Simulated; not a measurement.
# P2C2O: a trial structure relaxed

Aim: relax a trial structure of P2C2O and see where it ends.

Method: DFT PBE+D3(BJ), scalar-relativistic, plane waves, PAW.

### Step 1. The structure to begin with

The structure is hexagonal, space group P6/mmm (No. 191). Conventional cell: a = 3.503 Å, b = 3.503 Å, c = 8.111 Å, α = 90.00°, β = 90.00°, γ = 120.00°. Around P (site symmetry 6mm) lie 1 C at 1.32 Å. Around C (site symmetry 6mm) lie 1 P at 1.32 Å. Around O (site symmetry 6/mmm) lie 2 P at 1.64 Å.

As a file:

```xyz
5
Lattice="3.5027 0.0000 0.0000 -1.7513 3.0334 0.0000 0.0000 0.0000 8.1106" Properties=species:S:1:pos:R:3 pbc="T T T"
P     0.0000    0.0000    5.6977
P     0.0000    0.0000    2.4129
C     0.0000    0.0000    1.0885
C     0.0000    0.0000    7.0221
O     0.0000    0.0000    4.0553
```

A structure generator made this guess: random cell by space group and Wyckoff sites (P6/mmm, No. 191). Lengths come from tabulated atomic sizes and are only a guess.

### Step 2. Probe: one point on a coarse mesh

input.yaml

```yaml
crystal:
  lattice:
    - [3.50267741, 0.0, 0.0]
    - [-1.75133871, 3.03340762, 0.0]
    - [0.0, 0.0, 8.1105517]
  atoms:
    - { symbol: P, position: [0.0, 0.0, 0.70249932] }
    - { symbol: P, position: [0.0, 0.0, 0.29750068] }
    - { symbol: C, position: [0.0, 0.0, 0.13420478] }
    - { symbol: C, position: [0.0, 0.0, 0.86579522] }
    - { symbol: O, position: [0.0, 0.0, 0.5] }
basis:
  ecutwfc: 420
kpoints:
  mp_grid: { grid: [6, 6, 2] }
hamiltonian:
  xc: pbe
  dispersion: d3bj
scf:
  occupations: { method: gaussian, width: 0.1 }
  lower_state_search: "off"
output:
  forces: true
  stress: true
  eigenvalues: true
```

Run with:

```sh
$ dft run input.yaml --threads 1 --pin off --max-ram 2560MiB --backend cpu --events-out ev --progress --plain --runs-dir out
```

Output (excerpt; [...] marks lines left out):

```text
Warning: RAYON_NUM_THREADS=1 ignored (pool sized by the plan → 1); use --threads N
[...]
Pseudopotentials: kind: paw
Pseudopotential: P, paw, valence charge 5, recommended cutoff 420 eV (normal), P.paw
Pseudopotential: C, paw, valence charge 4, recommended cutoff 420 eV (normal), C.paw
Pseudopotential: O, paw, valence charge 6, recommended cutoff 420 eV (normal), O.paw
Functional definition: PBE
[...]
Crystal: 5 atoms, lattice volume = 86.175 Å³
Basis set: ecut = 420 eV, 1653 PW (Γ), exchange–correlation on 48×48×120 points (8 copies of the dense FFT grid, shifted against one another)
Bands: 17, of which v1, the nominal top of the filled ones, is band 12 counted from 1 (11 counted from 0)
Symmetry: 24 space group operations
[...]
Fermi energy:    3.104781 eV
[...]
--- Forces (eV/Å), atoms counted from 1 ---
  atom   1  P     -0.00000000     0.00000000   -20.18876139
  atom   2  P      0.00000000     0.00000000    20.18876139
  atom   3  C      0.00000000     0.00000000   -26.66176841
  atom   4  C      0.00000000     0.00000000    26.66176841
  atom   5  O      0.00000000     0.00000000     0.00000000
[...]
--- Stress (GPa, compression-positive) ---
        2.094978      -0.000000       0.000000
        0.000000       2.094978       0.000000
        0.000000       0.000000     113.065161
  P = ⅓ Tr σ = 39.0850 GPa (390.850 kbar)
--- Band table (eV; the first three rows and the last of 14) ---
  k-point 0: bands = ["-18.9144", "-11.6372", "-10.8425", "-7.8570", "-2.6308", "-2.2228", "-2.2228", "1.2901", "1.6873", "1.6873", "1.7051", "1.7051", "2.5491", "5.2243", "8.4904", "8.4904", "9.5282"]
[...]
```

Run time: 3.1 s. Hardware: 1 thread of Arm Neoverse N1, shared host; peak memory 0.31 GiB.

Read-out: pressure 39.1 GPa, largest force 26.66 eV/Å, gap on this mesh none (metal). A cheap, loose relaxation comes first.

### Step 3. Spin check on a coarse mesh

input.yaml, as its differences from that of step 2:

```diff
@@ -8,5 +8,5 @@
     - { symbol: P, position: [0.0, 0.0, 0.29750068] }
-    - { symbol: C, position: [0.0, 0.0, 0.13420478] }
-    - { symbol: C, position: [0.0, 0.0, 0.86579522] }
-    - { symbol: O, position: [0.0, 0.0, 0.5] }
+    - { symbol: C, position: [0.0, 0.0, 0.13420478], spin: 1.0 }
+    - { symbol: C, position: [0.0, 0.0, 0.86579522], spin: 1.0 }
+    - { symbol: O, position: [0.0, 0.0, 0.5], spin: 1.0 }
 basis:
@@ -25 +25,4 @@
   eigenvalues: true
+  populations: true
+magnetization:
+  spin_polarized: true
```

Run with:

```sh
$ dft run input.yaml --threads 1 --pin off --max-ram 2560MiB --backend cpu --events-out ev --progress --plain --runs-dir out
```

Output (excerpt; [...] marks lines left out):

```text
[...]
SCF converged after 18 iterations
Magnetization: 0.0000 μB (12.0000 up, 12.0000 down)
Absolute magnetization: 0.0000 μB (∫|ρ↑−ρ↓|, with the PAW one-centre terms)
Spin contamination: 0.0000 ħ² per cell (⟨S²⟩ above its minimum at these occupations)
[...]
  k-point 0 ↑: bands = ["-18.9144", "-11.6372", "-10.8424", "-7.8570", "-2.6308", "-2.2228", "-2.2228", "1.2901", "1.6873", "1.6873", "1.7051", "1.7051", "2.5491", "5.2243", "8.4904", "8.4904", "9.5282", "9.5282", "9.8435"]
[...]
--- Löwdin populations: 5 sites ---
  site symbol       q [e]    m [muB]
     0      P      3.9858     0.0000
     1      P      3.9858     0.0000
     2      C      4.4483    -0.0000
     3      C      4.4483    -0.0000
     4      O      6.7034     0.0000
  spilling = 0.017851 (of n_electrons = 24.000000)
```

It took 12 s on 1 thread of Arm Neoverse N1, shared host; peak memory 0.33 GiB.

Per atom:

| atom | Löwdin electrons |
| --- | --- |
| P1 | 3.99 |
| P2 | 3.99 |
| C3 | 4.45 |
| C4 | 4.45 |
| O5 | 6.70 |

The Löwdin counts miss 0.43 of the 24 electrons, which the atomic orbitals do not span, so they are no charges.

The same cell is solved with trial moments on C and O. The largest site moment that stays is 0.00 μB and the cell's total 0.00 μB. The workflow keeps spin only above 0.25 μB on a site, so the next run goes without spin.

(Continued in part 2 of 3.)
